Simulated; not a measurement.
# AlBr2H2N: rigid scan of one bond length from a Python script

How does the energy of AlBr2H2N change as one bond is stretched? Aim: a rigid scan of one bond length, for AlBr2H2N, run from a script. SMILES: [NH2][Al]([Br])[Br].

All numbers are computed with an electronic-structure code, driven from Python. Level of theory: r2SCAN0/def2-SVP.

## Step 1: Starting point

Bond lengths: N1–Al2 1.858 Å, Al2–Br3 2.342 Å, Al2–Br4 2.318 Å, N1–H5 1.033 Å, N1–H6 1.043 Å. Angles: N1–Al2–Br3 118.8°, N1–Al2–Br4 122.2°, Br3–Al2–Br4 119.0°, Al2–N1–H5 110.1°, Al2–N1–H6 111.9°, H5–N1–H6 106.6°.

No structure file is read: the coordinates are typed or built in the script.

## Step 2: Script

File run_scan.py:

```python
import dft as az
import numpy as np

GEOMETRY = """
N    -0.39200    1.12310   -0.16230
Al   -0.01580   -0.69250   -0.04990
Br    1.95140   -1.37290    1.02250
Br   -1.40150   -2.29940   -0.98220
H    -0.46140    1.53130    0.78440
H     0.36150    1.64630   -0.65860
"""

geometry = az.Crystal.molecule()
for line in GEOMETRY.strip().splitlines():
    symbol, *xyz = line.split()
    geometry = geometry.atom(symbol, [float(v) for v in xyz])

symbols = [site.symbol for site in geometry.cartesian_sites]
start = np.array([site.position_ang for site in geometry.cartesian_sites])
axis = (start[0] - start[1]) / np.linalg.norm(start[0] - start[1])
moving = [0, 4, 5]
lengths, energies = [1.635, 1.709, 1.783, 1.858, 1.932, 2.006, 2.08, 2.192], []
for length in lengths:
    xyz = start.copy()
    xyz[moving] += (length - np.linalg.norm(start[0] - start[1])) * axis
    point = az.Crystal.molecule()
    for symbol, place in zip(symbols, xyz):
        point = point.atom(symbol, place.tolist())
    model = point.calculation()
    model = model.basis(gaussian="def2-SVP").functional("R2SCAN0")
    summary = model.run(threads=1, pin="off").report
    energies.append(summary["free_energy_ev"])
    print(f"r = {length:6.3f} A  E = {energies[-1]:.5f} eV  <S^2> = {abs(summary['mean_field']['state']['spin_squared']):.3f}")

fit = np.polynomial.Polynomial.fit(lengths, np.array(energies) - min(energies), 4).convert()
roots = [r.real for r in fit.deriv().roots() if abs(r.imag) < 1e-9 and fit.deriv(2)(r.real) > 0]
r_e = min(roots, key=lambda r: abs(r - lengths[int(np.argmin(energies))]))
print(f"minimum of the fit at {r_e:.4f} A, force constant {fit.deriv(2)(r_e):.2f} eV/A^2")
```

## Step 3: The calls as engine input

The package turns the script's settings into the engine's input (first run):

```yaml
crystal:
  periodic: [false, false, false]
  atoms:
    - { symbol: "N", position_ang: [-0.34692466536858796, 0.9055593898011915, -0.1488325156497323] }
    - { symbol: Al, position_ang: [-0.0158, -0.6925, -0.0499] }
    - { symbol: Br, position_ang: [1.9514, -1.3729, 1.0225] }
    - { symbol: Br, position_ang: [-1.4015, -2.2994, -0.9822] }
    - { symbol: H, position_ang: [-0.4163246653685879, 1.3137593898011917, 0.7978674843502677] }
    - { symbol: H, position_ang: [0.40657533463141204, 1.4287593898011917, -0.6451325156497323] }
basis:
  gaussian:
    orbitals: def2-SVP
hamiltonian:
  xc: r2scan0
```

## Step 4: Running it

Command:

```bash
python run_scan.py
```

Standard output:

```text
r =  1.635 A  E = -148193.65731 eV  <S^2> = 0.000
r =  1.709 A  E = -148193.93015 eV  <S^2> = 0.000
r =  1.783 A  E = -148194.01328 eV  <S^2> = 0.000
r =  1.858 A  E = -148193.96054 eV  <S^2> = 0.000
r =  1.932 A  E = -148193.81416 eV  <S^2> = 0.000
r =  2.006 A  E = -148193.60370 eV  <S^2> = 0.000
r =  2.080 A  E = -148193.35083 eV  <S^2> = 0.000
r =  2.192 A  E = -148192.92181 eV  <S^2> = 0.000
minimum of the fit at 1.7881 A, force constant 24.18 eV/A^2
```

Run time: 57 s. Hardware: 1 thread of Arm Neoverse V2, shared host; peak memory 0.34 GiB.

## Step 5: Inputs of later runs

The engine's inputs for some of the other runs:

Run 3, against run 1:

```diff
@@ -4 +4 @@
-    - { symbol: "N", position_ang: [-0.34692466536858796, 0.9055593898011915, -0.1488325156497323] }
+    - { symbol: "N", position_ang: [-0.3768980295732063, 1.0502155302847245, -0.15778787486450926] }
@@ -8,2 +8,2 @@
-    - { symbol: H, position_ang: [-0.4163246653685879, 1.3137593898011917, 0.7978674843502677] }
-    - { symbol: H, position_ang: [0.40657533463141204, 1.4287593898011917, -0.6451325156497323] }
+    - { symbol: H, position_ang: [-0.44629802957320625, 1.4584155302847246, 0.7889121251354907] }
+    - { symbol: H, position_ang: [0.3766019704267937, 1.5734155302847246, -0.6540878748645093] }
```

Run 5, against run 1:

```diff
@@ -4 +4 @@
-    - { symbol: "N", position_ang: [-0.34692466536858796, 0.9055593898011915, -0.1488325156497323] }
+    - { symbol: "N", position_ang: [-0.40707391650893693, 1.1958490771228758, -0.16680374326316988] }
@@ -8,2 +8,2 @@
-    - { symbol: H, position_ang: [-0.4163246653685879, 1.3137593898011917, 0.7978674843502677] }
-    - { symbol: H, position_ang: [0.40657533463141204, 1.4287593898011917, -0.6451325156497323] }
+    - { symbol: H, position_ang: [-0.4764739165089369, 1.604049077122876, 0.77989625673683] }
+    - { symbol: H, position_ang: [0.3464260834910631, 1.719049077122876, -0.6631037432631699] }
```

Run 7, against run 1:

```diff
@@ -4 +4 @@
-    - { symbol: "N", position_ang: [-0.34692466536858796, 0.9055593898011915, -0.1488325156497323] }
+    - { symbol: "N", position_ang: [-0.43704728071355536, 1.340505217606409, -0.17575910247794688] }
@@ -8,2 +8,2 @@
-    - { symbol: H, position_ang: [-0.4163246653685879, 1.3137593898011917, 0.7978674843502677] }
-    - { symbol: H, position_ang: [0.40657533463141204, 1.4287593898011917, -0.6451325156497323] }
+    - { symbol: H, position_ang: [-0.5064472807135553, 1.748705217606409, 0.7709408975220531] }
+    - { symbol: H, position_ang: [0.31645271928644464, 1.863705217606409, -0.6720591024779469] }
```

## Step 6: The engine's runs

From the records of these 8 runs:

```
run  distance (Å)  energy from run 3 (eV)  SCF cycles  CPU time (s)
  1          1.64                  0.3560          16             7
  2          1.71                  0.0831          16           6.7
  3          1.78                  0.0000          16           6.5
  4          1.86                  0.0527          17           6.3
  5          1.93                  0.1991          17           6.8
  6          2.01                  0.4096          17           7.8
  7          2.08                  0.6624          18           7.9
  8          2.19                  1.0915          18           7.8
```

## Step 7: Results

```
                        quantity     value
bond length at the fit's minimum  1.7881 Å
                   runs compared         8
                 range of energy  1.091 eV
      lowest point, distance (Å)      1.78
```

In words: The curve has its lowest point inside the range, at 1.78. The ends stand 0.356 and 1.09 eV above it. The distance scanned is the script's pair 1, 0. What to keep in mind:
- The rest of the molecule is held rigid at a force-field or estimated start geometry, and the basis set is modest; single-reference methods fail as a bond breaks.
- The orbitals are restricted, so S² is zero by construction.
